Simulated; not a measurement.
# KCrO2: the cost of one run

Computed with an electronic-structure code (DFT PBEsol+U (U_eff = 1.7 eV on Cr 3d) with spin–orbit coupling, plane waves, PAW, unless a step's input says otherwise).

## (1) The system as given

The structure is trigonal, space group R-3m (No. 166). Conventional cell: a = 3.065 Å, b = 3.065 Å, c = 17.656 Å, α = 90.00°, β = 90.00°, γ = 120.00°. K (site symmetry -3m) is surrounded by 6 O at 2.63 Å. Cr (site symmetry -3m) is surrounded by 6 O at 2.03 Å. O (site symmetry 3m) has 3 Cr at 2.03 Å and 3 K at 2.63 Å as nearest neighbours.

As a file:

```
K Cr O
1.0
     1.53229    0.88467    5.88522
    -1.53229    0.88467    5.88522
     0.00000   -1.76933    5.88522
K Cr O
1 1 2
Direct
  0.00000 0.00000 0.00000
  0.50000 0.50000 0.50000
  0.22326 0.22326 0.22326
  0.77674 0.77674 0.77674
```

Origin of the cell: volume kept, shape and atoms relaxed. At PBEsol+U (U_eff = 1.7 eV on Cr 3d), without spin–orbit coupling, an earlier run found -0.94 GPa for this cell of 11.967 Å³/atom (10×10×10 mesh), gap on the mesh 2.12 eV, moments in the atoms' spheres Cr 2.48 μB.

## (2) Spin-orbit coupling, moments along [0, 0, 1]

input.yaml

```yaml
crystal:
  lattice:
    - [1.5322852934, 0.8846653266, 5.8852198437]
    - [-1.5322852934, 0.8846653266, 5.8852198437]
    - [0.0, -1.7693306533, 5.8852198437]
  atoms:
    - { symbol: K, position: [0.0, 0.0, 0.0] }
    - { symbol: Cr, position: [0.5, 0.5, 0.5], spin: 2.73, spin_axis: [0.0, 0.0, 1.0] }
    - { symbol: O, position: [0.2232636193, 0.2232636193, 0.2232636193] }
    - { symbol: O, position: [0.7767363807, 0.7767363807, 0.7767363807] }
basis:
  ecutwfc: 420
  ecutrho_ratio: 4
kpoints:
  mp_grid: { grid: [10, 10, 10] }
hamiltonian:
  xc: pbesol
  hubbard: { sites: [{ species: Cr, l: d, u_eff: 1.7 }] }
scf:
  occupations: { method: gaussian, width: 0.05 }
  lower_state_search: "off"
  convergence: { dr2_threshold: 1.0e-09 }
output:
  forces: true
  stress: true
  eigenvalues: true
  populations: true
  hubbard: { sites: [{ species: Cr, l: d }] }
  topological_invariants: true
magnetization:
  noncollinear: true
  spin_orbit: true
checkpoint:
  read: start.run
  write: ck
  compress: false
  write_wavefunctions: false
  write_every: 100000
```

start.run is the folder with the converged state of an earlier run on this cell.

Run with:

```bash
> dft run input.yaml --threads 4 --pin off --max-ram 9216MiB --backend cpu --events-out ev --progress --plain --runs-dir out
```

**Question.** How long does this run take on 4 threads of Intel Xeon at 2.70GHz, shared host, and how much memory does it need?

About 5.2 min, with a peak of 1.5 GiB.
